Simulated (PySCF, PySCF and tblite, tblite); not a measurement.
# C5H12S2: a path driven as rotation about a bond, and NMR exchange, part 2 of 3

PySCF and tblite. Atoms count from 0. Earlier steps stand in the parts before.

## 7. Shieldings, saddle of leg 1: PBE0/pcSseg-1

Job settings and geometry (Å):

```
{"job": {"kind": "nmr", "xc": "PBE0", "basis": "pcSseg-1", "pop": false}, "charge": 0, "multiplicity": 1}
C      3.222348    -0.250150     1.145428
S      2.104420    -1.349517     0.209918
S      1.600844    -0.202294    -1.383230
C      0.120629     0.693582    -0.776777
C     -1.047140    -0.235535    -0.425896
C     -1.420605    -0.094711     1.048475
C     -2.252502     0.049155    -1.318639
H      2.674411     0.619714     1.494883
H      4.048929     0.045396     0.507729
H      3.582563    -0.828892     1.988779
H     -0.126028     1.363848    -1.598590
H      0.433984     1.292929     0.077496
H     -0.731698    -1.271010    -0.596821
H     -0.574617    -0.346721     1.684268
H     -2.240174    -0.765728     1.293780
H     -1.733847     0.924607     1.267484
H     -3.063934    -0.636124    -1.085347
H     -2.607455     1.066693    -1.166126
H     -1.990127    -0.075243    -2.366815
```

Log:

```text
coarse grid: 16120 points
cycle   1  E = -993.4710993075  dE =  5.321e-01  |g| = 3.816e-01  |ddm| = 3.809e+00
cycle   2  E = -993.4697798435  dE =  1.319e-03  |g| = 3.990e-01  |ddm| = 7.000e-01
cycle   3  E = -993.5108515636  dE = -4.107e-02  |g| = 4.516e-02  |ddm| = 3.605e-01
cycle   4  E = -993.5113152583  dE = -4.637e-04  |g| = 2.149e-02  |ddm| = 8.808e-02
cycle   5  E = -993.5114284179  dE = -1.132e-04  |g| = 5.113e-03  |ddm| = 2.784e-02
cycle   6  E = -993.5114343538  dE = -5.936e-06  |g| = 1.384e-03  |ddm| = 5.182e-03
final grid: 144000 points
cycle   7  E = -993.5590030774  dE = -4.553e-05  |g| = 1.004e-02  |ddm| = 3.257e-02
cycle   8  E = -993.5589871494  dE =  1.593e-05  |g| = 1.265e-02  |ddm| = 1.982e-02
cycle   9  E = -993.5590281780  dE = -4.103e-05  |g| = 8.974e-04  |ddm| = 1.216e-02
cycle  10  E = -993.5590283861  dE = -2.081e-07  |g| = 2.402e-04  |ddm| = 1.266e-03
cycle  11  E = -993.5590283992  dE = -1.313e-08  |g| = 5.888e-05  |ddm| = 2.381e-04
cycle  12  E = -993.5590284000  dE = -7.476e-10  |g| = 1.971e-05  |ddm| = 7.512e-05
converged SCF energy = -993.5590284000

GIAO shielding tensors (ppm)
atom      isotropic    diamagn.    paramagn.     s11        s22        s33       span
  0 C      161.047     251.823     -90.776    129.806    165.107    188.228     58.422
  1 S      512.659    1057.405    -544.746    333.907    478.248    725.822    391.915
  2 S      401.732    1056.570    -654.838    260.089    393.661    551.446    291.357
  3 C      140.175     250.946    -110.771    123.245    136.712    160.569     37.323
  4 C      149.074     245.831     -96.757    122.206    155.306    169.711     47.505
  5 C      157.411     248.129     -90.718    136.702    151.346    184.187     47.485
  6 C      161.264     246.474     -85.210    140.719    157.893    185.180     44.461
  7 H       29.190      31.459      -2.269     23.491     29.128     34.951     11.459
  8 H       29.459      29.065       0.394     24.674     27.240     36.464     11.790
  9 H       29.972      28.976       0.995     24.771     26.312     38.832     14.062
 10 H       29.969      32.755      -2.787     24.397     30.145     35.364     10.967
 11 H       29.244      32.902      -3.658     24.123     31.054     32.556      8.432
 12 H       29.764      32.595      -2.831     25.942     29.790     33.559      7.617
 13 H       30.174      31.293      -1.119     24.811     30.621     35.089     10.277
 14 H       30.588      30.514       0.074     26.298     27.703     37.762     11.463
 15 H       30.916      31.199      -0.283     28.043     28.481     36.225      8.182
 16 H       30.690      29.079       1.612     26.114     27.952     38.005     11.891
 17 H       30.918      29.965       0.954     27.465     28.824     36.466      9.001
 18 H       30.313      29.695       0.618     25.609     28.865     36.466     10.856
```

Wall time 26 s (1 thread of Intel Xeon 6975P-C, shared host); peak memory 0.91 GiB.

This run: HOMO -6.76 eV, LUMO -0.05 eV; dipole 2.07 D.

The fields below are evaluated on a grid from the run's orbitals.

Frontier orbitals at PBE0/pcSseg-1, with the share of their density that lies nearest to each atom:

```
orbital  energy (eV)                 lies on
   HOMO        -6.76        S2 45 %; S1 34 %
   LUMO        -0.05  S1, S2 about 42 % each
```

ELF in a plane through or near 8 of the atoms.

Values, 10 rows by 14 columns:
```
0.00 0.00 0.00 0.00 0.00 0.00 0.00 0.00 0.00 0.00 0.00 0.00 0.00 0.00
0.00 0.00 0.00 0.00 0.02 0.34 0.23 0.01 0.00 0.00 0.00 0.00 0.00 0.00
0.00 0.00 0.00 0.00 0.37 0.92 0.79 0.08 0.00 0.19 0.29 0.00 0.00 0.00
0.00 0.00 0.72 0.49 0.10 0.70 0.25 0.29 0.02 0.96 0.95 0.03 0.00 0.00
0.00 0.02 0.94 0.97 0.35 0.49 0.51 0.73 0.54 0.31 0.49 0.07 0.00 0.00
0.00 0.02 0.64 0.49 0.65 0.59 0.03 0.38 0.24 0.55 0.85 0.37 0.00 0.00
0.00 0.02 0.99 0.97 0.13 0.17 0.15 0.73 0.57 0.18 0.07 0.04 0.00 0.00
0.00 0.00 0.08 0.15 0.00 0.00 0.96 0.95 0.95 0.98 0.03 0.00 0.00 0.00
0.00 0.00 0.00 0.00 0.00 0.00 0.06 0.07 0.31 0.45 0.00 0.00 0.00 0.00
0.00 0.00 0.00 0.00 0.00 0.00 0.00 0.00 0.00 0.00 0.00 0.00 0.00 0.00
```
The map spans 13.3 Å across and 9.3 Å up, centred on the molecule. Atoms in the plane (x, y in Å): C0 (-3.4, -0.1), S2 (-1.1, 1.8), C4 (1.1, 0.0), C6 (2.6, 0.5), H8 (-4.0, 0.8), H9 (-4.1, -0.9), H13 (0.0, -1.8), H14 (1.7, -2.1).

log10 of the density (e/Å³) in the same plane.

Values, 10 rows by 14 columns:
```
-4.0 -4.0 -4.0 -4.0 -4.0 -3.6 -3.6 -4.0 -4.0 -4.0 -4.0 -4.0 -4.0 -4.0
-4.0 -4.0 -4.0 -4.0 -2.7 -1.9 -1.8 -2.5 -3.5 -3.6 -3.7 -4.0 -4.0 -4.0
-4.0 -4.0 -3.6 -3.0 -1.8 -0.6 -0.5 -1.6 -2.4 -2.0 -2.2 -3.3 -4.0 -4.0
-4.0 -3.2 -1.8 -1.4 -1.3  0.1  0.5 -0.6 -1.4 -0.5 -0.7 -2.3 -3.8 -4.0
-4.0 -2.6 -0.8  0.1 -0.5 -0.4 -0.4  0.0 -0.1  0.2 -0.1 -1.7 -3.3 -4.0
-4.0 -2.4 -0.7  0.3 -0.1 -0.7 -1.3 -0.4  0.3 -0.2 -0.3 -1.6 -3.3 -4.0
-4.0 -2.6 -0.9 -0.3 -1.1 -1.5 -1.3 -0.2  0.2 -0.9 -1.6 -2.4 -3.9 -4.0
-4.0 -3.6 -2.4 -2.1 -2.5 -2.6 -1.1 -0.2  0.0 -0.6 -2.3 -3.7 -4.0 -4.0
-4.0 -4.0 -4.0 -4.0 -4.0 -3.8 -2.5 -2.0 -1.6 -1.9 -3.2 -4.0 -4.0 -4.0
-4.0 -4.0 -4.0 -4.0 -4.0 -4.0 -4.0 -3.6 -3.4 -3.7 -4.0 -4.0 -4.0 -4.0
```
The map spans 13.3 Å across and 9.3 Å up, centred on the molecule. Atoms in the plane (x, y in Å): C0 (-3.4, -0.1), S2 (-1.1, 1.8), C4 (1.1, 0.0), C6 (2.6, 0.5), H8 (-4.0, 0.8), H9 (-4.1, -0.9), H13 (0.0, -1.8), H14 (1.7, -2.1).

On the surface of density 0.002 e/bohr³ the electrostatic potential runs from -0.98 V near S2 to 0.94 V near H9.

## 8. Shieldings, end: PBE0/pcSseg-1

Job settings and geometry (Å):

```
{"job": {"kind": "nmr", "xc": "PBE0", "basis": "pcSseg-1", "pop": false}, "charge": 0, "multiplicity": 1}
C      3.380684     0.320556     1.368153
S      2.033917    -0.911128     1.396661
S      1.492174    -0.998542    -0.555570
C      0.139038     0.236034    -0.690420
C     -1.245868    -0.372057    -0.498742
C     -1.453397    -0.838868     0.938584
C     -2.306643     0.657044    -0.887201
H      2.992034     1.282042     1.046493
H      4.164091    -0.021254     0.699783
H      3.752338     0.387009     2.384794
H      0.244397     0.647398    -1.694279
H      0.333764     1.019874     0.040705
H     -1.330911    -1.236423    -1.166512
H     -0.718950    -1.593027     1.211674
H     -2.444102    -1.271303     1.054535
H     -1.359226    -0.002053     1.628230
H     -3.300854     0.234841    -0.764697
H     -2.228569     1.539821    -0.255631
H     -2.188772     0.962958    -1.924425
```

Log:

```text
coarse grid: 16120 points
cycle   1  E = -993.4743609948  dE =  5.347e-01  |g| = 3.831e-01  |ddm| = 3.812e+00
cycle   2  E = -993.4723971518  dE =  1.964e-03  |g| = 4.032e-01  |ddm| = 7.065e-01
cycle   3  E = -993.5143099065  dE = -4.191e-02  |g| = 4.547e-02  |ddm| = 3.697e-01
cycle   4  E = -993.5147819688  dE = -4.721e-04  |g| = 2.134e-02  |ddm| = 9.385e-02
cycle   5  E = -993.5148933188  dE = -1.114e-04  |g| = 5.160e-03  |ddm| = 2.882e-02
cycle   6  E = -993.5148993803  dE = -6.061e-06  |g| = 1.400e-03  |ddm| = 5.373e-03
final grid: 144000 points
cycle   7  E = -993.5625946286  dE = -4.785e-05  |g| = 1.015e-02  |ddm| = 3.532e-02
cycle   8  E = -993.5625780381  dE =  1.659e-05  |g| = 1.284e-02  |ddm| = 2.060e-02
cycle   9  E = -993.5626203721  dE = -4.233e-05  |g| = 8.588e-04  |ddm| = 1.264e-02
cycle  10  E = -993.5626205622  dE = -1.901e-07  |g| = 2.537e-04  |ddm| = 1.318e-03
cycle  11  E = -993.5626205771  dE = -1.491e-08  |g| = 5.709e-05  |ddm| = 2.524e-04
cycle  12  E = -993.5626205778  dE = -7.080e-10  |g| = 2.138e-05  |ddm| = 7.935e-05
converged SCF energy = -993.5626205778

GIAO shielding tensors (ppm)
atom      isotropic    diamagn.    paramagn.     s11        s22        s33       span
  0 C      157.977     251.684     -93.706    126.627    159.684    187.621     60.994
  1 S      462.171    1057.687    -595.516    315.852    360.545    710.115    394.263
  2 S      439.567    1057.026    -617.459    314.008    406.681    598.011    284.004
  3 C      130.924     251.846    -120.922    108.927    125.516    158.330     49.403
  4 C      149.827     246.628     -96.801    136.463    149.525    163.493     27.030
  5 C      163.834     247.895     -84.061    151.656    159.818    180.027     28.371
  6 C      161.955     246.903     -84.949    144.113    153.421    188.330     44.217
  7 H       29.322      31.158      -1.836     24.009     28.878     35.080     11.071
  8 H       29.359      29.112       0.247     24.598     27.287     36.192     11.594
  9 H       29.938      28.673       1.265     24.693     26.245     38.876     14.183
 10 H       28.887      32.958      -4.072     22.597     29.720     34.343     11.746
 11 H       29.947      33.079      -3.132     24.743     31.944     33.153      8.410
 12 H       30.156      32.383      -2.227     26.203     29.359     34.906      8.703
 13 H       29.842      30.915      -1.073     24.186     30.892     34.447     10.261
 14 H       30.722      30.084       0.639     26.168     28.229     37.770     11.602
 15 H       31.215      31.124       0.090     27.838     29.746     36.060      8.222
 16 H       30.523      28.947       1.576     25.862     27.959     37.748     11.886
 17 H       31.033      30.131       0.902     27.444     29.292     36.363      8.920
 18 H       30.675      29.691       0.984     26.102     28.321     37.602     11.501
```

Wall time 20 s (1 thread of Intel Xeon 6975P-C, shared host); peak memory 0.92 GiB.

This run: HOMO -6.76 eV, LUMO -0.13 eV; dipole 2.03 D.

## 9. Barriers, rates and exchange

Job settings and geometry (Å):

```
{"job": {"smiles": "CSSCC(C)C", "charge": 0, "mult": 1, "motion": "rotation", "what": "single bond", "atoms": [3, 4], "drives": [{"terms": [["t", [2, 3, 4, 5], 0.1111111111111111], ["t", [2, 3, 4, 6], 0.1111111111111111], ["t", [2, 3, 4, 12], 0.1111111111111111], ["t", [10, 3, 4, 5], 0.1111111111111111], ["t", [10, 3, 4, 6], 0.1111111111111111], ["t", [10, 3, 4, 12], 0.1111111111111111], ["t", [11, 3, 4, 5], 0.1111111111111111], ["t", [11, 3, 4, 6], 0.1111111111111111], ["t", [11, 3, 4, 12], 0.1111111111111111]], "by": -120, "n": 8}], "study": "path", "level": {"kind": "nmr", "xc": "PBE0", "basis": "pcSseg-1"}, "fields": [60, 270, 800], "first": 5, "seed": 615, "kind": "path"}, "charge": 0, "multiplicity": 1}
C      3.467347    -0.503828     0.861102
S      2.152443    -1.291134    -0.131104
S      1.383118     0.279554    -1.154790
C      0.047888     0.867270    -0.045137
C     -1.080174    -0.143992     0.111625
C     -2.051114     0.337001     1.188206
C     -1.803501    -0.357941    -1.213847
H      3.026893     0.188822     1.571778
H      4.155796     0.009325     0.197837
H      3.973796    -1.306642     1.385479
H     -0.304929     1.785502    -0.513419
H      0.503084     1.108768     0.915768
H     -0.642517    -1.097045     0.432710
H     -1.543862     0.460292     2.142769
H     -2.853243    -0.385196     1.317669
H     -2.489836     1.291554     0.904340
H     -2.572281    -1.118976    -1.106896
H     -2.274404     0.566635    -1.542361
H     -1.104309    -0.680719    -1.981720
```

Log:

```text
stationary points (kcal/mol above the start)
  n  kind          group   xTB      DFT    lowest mode
  0  minimum      C1       0.00     0.00      37.8
  1  saddle       C1       2.21     3.36     -53.9
  2  minimum      C1       0.83     1.14      43.2

GFN2-xTB energies: T/K, barrier G, reaction G (kcal/mol), k forward, k back (1/s)
 150.00     2.43     0.87   9.11e+08    1.7e+10
 200.00     2.55     0.89   6.89e+09    6.4e+10
 250.00     2.68     0.90   2.36e+10   1.44e+11
 298.15     2.82     0.91   5.28e+10   2.46e+11
 350.00     2.99     0.93    9.9e+10   3.75e+11
 400.00     3.16     0.94   1.57e+11   5.11e+11
 500.00     3.52     0.97   3.01e+11   7.97e+11

PBE0/pcSseg-1 + D3(BJ) energies: T/K, barrier G, reaction G (kcal/mol), k forward, k back (1/s)
 150.00     3.58     1.19   1.93e+07   1.04e+09
 200.00     3.69     1.20   3.82e+08   7.87e+09
 250.00     3.83     1.22   2.33e+09   2.69e+10
 298.15     3.97     1.23   7.59e+09   6.03e+10
 350.00     4.14     1.24    1.9e+10   1.13e+11
 400.00     4.31     1.26   3.69e+10   1.79e+11
 500.00     4.67     1.28   9.48e+10   3.45e+11
```

Barriers by level (kcal/mol; entropies in cal/(mol K)). Zero-point and thermal terms come from xTB in every row. ΔG‡ leaves symmetry out; the rate counts one path; effective ΔG‡, where given, is the barrier that would give that rate by Eyring's equation alone:

```
                 level   ΔE‡  with zero-point   ΔH‡   ΔS‡  ΔG‡ (298 K)  ΔE of reaction  k at 298 K (1/s)  effective ΔG‡
              GFN2-xTB  2.21             2.23  1.68  -3.8         2.82            0.83           5.3e+10           2.82
PBE0/pcSseg-1 + D3(BJ)  3.36             3.38  2.83  -3.8         3.97            1.14           7.6e+09           3.97
```

Sites that the driver pairs across this motion, and where their lines would merge (no couplings; faster rotations, inversion at nitrogen or exchange between molecules can average them sooner):

```
nucleus        sites: shielding (ppm)  proton frequency (MHz)  spread (Hz)  coalescence (K)  lines at 298 K
    ¹³C    C4: 157.3; C4 (end): 149.8                     800         1509        not given               –
    ¹³C    C3: 136.6; C3 (end): 130.9                     800         1142        not given               –
     ¹H  H10: 30.11; H10 (end): 28.89                     800          976        not given               –
    ¹³C    C6: 165.5; C6 (end): 162.0                     800          714        not given               –
     ¹H  H11: 29.13; H11 (end): 29.95                     800          652        not given               –
    ¹³C    C0: 160.0; C0 (end): 158.0                     800          401        not given               –
     ¹H  H12: 29.70; H12 (end): 30.16                     800          364        not given               –
    ¹³C    C5: 162.4; C5 (end): 163.8                     800          296        not given               –
```

A dash: the driver gave no coalescence for this row (it judged the minor form too scarce).

Rows that set an atom against itself at the end compare its shielding in the two forms.

## 10. Shieldings, start: PBE0/pcSseg-1 in methanol

Job settings and geometry (Å):

```
{"job": {"kind": "nmr", "xc": "PBE0", "basis": "pcSseg-1", "solvent": "methanol", "pop": false}, "charge": 0, "multiplicity": 1}
C      3.467347    -0.503828     0.861102
S      2.152443    -1.291134    -0.131104
S      1.383118     0.279554    -1.154790
C      0.047888     0.867270    -0.045137
C     -1.080174    -0.143992     0.111625
C     -2.051114     0.337001     1.188206
C     -1.803501    -0.357941    -1.213847
H      3.026893     0.188822     1.571778
H      4.155796     0.009325     0.197837
H      3.973796    -1.306642     1.385479
H     -0.304929     1.785502    -0.513419
H      0.503084     1.108768     0.915768
H     -0.642517    -1.097045     0.432710
H     -1.543862     0.460292     2.142769
H     -2.853243    -0.385196     1.317669
H     -2.489836     1.291554     0.904340
H     -2.572281    -1.118976    -1.106896
H     -2.274404     0.566635    -1.542361
H     -1.104309    -0.680719    -1.981720
```

Log:

```text
coarse grid: 16120 points
cycle   1  E = -993.4841396950  dE =  5.333e-01  |g| = 3.778e-01  |ddm| = 3.817e+00
cycle   2  E = -993.4818049298  dE =  2.335e-03  |g| = 3.966e-01  |ddm| = 6.721e-01
cycle   3  E = -993.5225514739  dE = -4.075e-02  |g| = 3.910e-02  |ddm| = 3.499e-01
cycle   4  E = -993.5228885312  dE = -3.371e-04  |g| = 1.863e-02  |ddm| = 7.012e-02
cycle   5  E = -993.5229677196  dE = -7.919e-05  |g| = 4.212e-03  |ddm| = 2.013e-02
cycle   6  E = -993.5229718206  dE = -4.101e-06  |g| = 1.058e-03  |ddm| = 4.363e-03
final grid: 144000 points
cycle   7  E = -993.5703926894  dE = -4.030e-05  |g| = 1.003e-02  |ddm| = 3.023e-02
cycle   8  E = -993.5703788314  dE =  1.386e-05  |g| = 1.238e-02  |ddm| = 2.006e-02
cycle   9  E = -993.5704181250  dE = -3.929e-05  |g| = 6.320e-04  |ddm| = 1.132e-02
cycle  10  E = -993.5704182166  dE = -9.162e-08  |g| = 2.091e-04  |ddm| = 7.356e-04
cycle  11  E = -993.5704182267  dE = -1.008e-08  |g| = 4.562e-05  |ddm| = 1.831e-04
cycle  12  E = -993.5704182272  dE = -4.693e-10  |g| = 1.516e-05  |ddm| = 5.819e-05
converged SCF energy = -993.5704182272

GIAO shielding tensors (ppm)
atom      isotropic    diamagn.    paramagn.     s11        s22        s33       span
  0 C      159.653     251.972     -92.319    126.685    162.349    189.925     63.240
  1 S      526.421    1058.113    -531.692    344.880    478.999    755.385    410.504
  2 S      455.395    1057.558    -602.163    303.910    399.301    662.973    359.063
  3 C      136.853     252.631    -115.778    118.590    135.342    156.626     38.037
  4 C      157.190     245.767     -88.577    146.211    160.129    165.229     19.017
  5 C      163.595     246.810     -83.215    146.642    155.027    189.116     42.474
  6 C      166.228     248.139     -81.911    151.508    159.248    187.928     36.420
  7 H       28.952      30.864      -1.913     23.164     28.551     35.141     11.977
  8 H       29.328      29.108       0.220     24.460     27.182     36.341     11.881
  9 H       29.704      28.419       1.284     24.307     25.860     38.943     14.637
 10 H       29.788      32.715      -2.927     24.694     28.933     35.737     11.042
 11 H       28.841      33.116      -4.275     22.109     30.882     33.533     11.424
 12 H       29.774      32.528      -2.754     25.098     29.735     34.487      9.389
 13 H       30.612      30.142       0.470     25.714     28.741     37.381     11.667
 14 H       30.394      29.301       1.092     25.800     27.778     37.604     11.804
 15 H       30.911      30.012       0.898     27.207     28.595     36.930      9.724
 16 H       30.778      29.946       0.832     26.563     27.815     37.958     11.394
 17 H       31.320      30.681       0.639     27.966     28.411     37.584      9.619
 18 H       29.850      30.756      -0.906     23.640     31.252     34.658     11.018
```

It took 22 s on 1 thread of Intel Xeon 6975P-C, shared host; peak memory 1.1 GiB.

This run: HOMO -6.89 eV, LUMO -0.11 eV; dipole 2.91 D.

## 11. Single-point energy, saddle of leg 1: PBE0/pcSseg-1 in methanol

Job settings and geometry (Å):

```
{"job": {"kind": "sp", "xc": "PBE0", "basis": "pcSseg-1", "solvent": "methanol", "pop": false}, "charge": 0, "multiplicity": 1}
C      3.222348    -0.250150     1.145428
S      2.104420    -1.349517     0.209918
S      1.600844    -0.202294    -1.383230
C      0.120629     0.693582    -0.776777
C     -1.047140    -0.235535    -0.425896
C     -1.420605    -0.094711     1.048475
C     -2.252502     0.049155    -1.318639
H      2.674411     0.619714     1.494883
H      4.048929     0.045396     0.507729
H      3.582563    -0.828892     1.988779
H     -0.126028     1.363848    -1.598590
H      0.433984     1.292929     0.077496
H     -0.731698    -1.271010    -0.596821
H     -0.574617    -0.346721     1.684268
H     -2.240174    -0.765728     1.293780
H     -1.733847     0.924607     1.267484
H     -3.063934    -0.636124    -1.085347
H     -2.607455     1.066693    -1.166126
H     -1.990127    -0.075243    -2.366815
```

Log:

```text
coarse grid: 16120 points
cycle   1  E = -993.4791869450  dE =  5.246e-01  |g| = 3.755e-01  |ddm| = 3.807e+00
cycle   2  E = -993.4775402008  dE =  1.647e-03  |g| = 3.913e-01  |ddm| = 6.599e-01
cycle   3  E = -993.5172034547  dE = -3.966e-02  |g| = 3.818e-02  |ddm| = 3.384e-01
cycle   4  E = -993.5175246478  dE = -3.212e-04  |g| = 1.840e-02  |ddm| = 6.578e-02
cycle   5  E = -993.5176021066  dE = -7.746e-05  |g| = 4.178e-03  |ddm| = 1.980e-02
cycle   6  E = -993.5176061414  dE = -4.035e-06  |g| = 1.016e-03  |ddm| = 4.272e-03
final grid: 144000 points
cycle   7  E = -993.5651197434  dE = -4.543e-05  |g| = 1.006e-02  |ddm| = 3.240e-02
cycle   8  E = -993.5651065442  dE =  1.320e-05  |g| = 1.230e-02  |ddm| = 1.945e-02
cycle   9  E = -993.5651452549  dE = -3.871e-05  |g| = 6.618e-04  |ddm| = 1.099e-02
cycle  10  E = -993.5651453556  dE = -1.008e-07  |g| = 2.183e-04  |ddm| = 7.386e-04
cycle  11  E = -993.5651453667  dE = -1.105e-08  |g| = 4.695e-05  |ddm| = 1.959e-04
cycle  12  E = -993.5651453672  dE = -4.829e-10  |g| = 1.514e-05  |ddm| = 5.722e-05
converged SCF energy = -993.5651453672
```

Run time: 11 s. Hardware: 1 thread of Intel Xeon 6975P-C, shared host; peak memory 0.75 GiB.

In short: HOMO -6.83 eV, LUMO -0.10 eV; dipole 2.90 D.

(Part 2 of 3 ends here.)
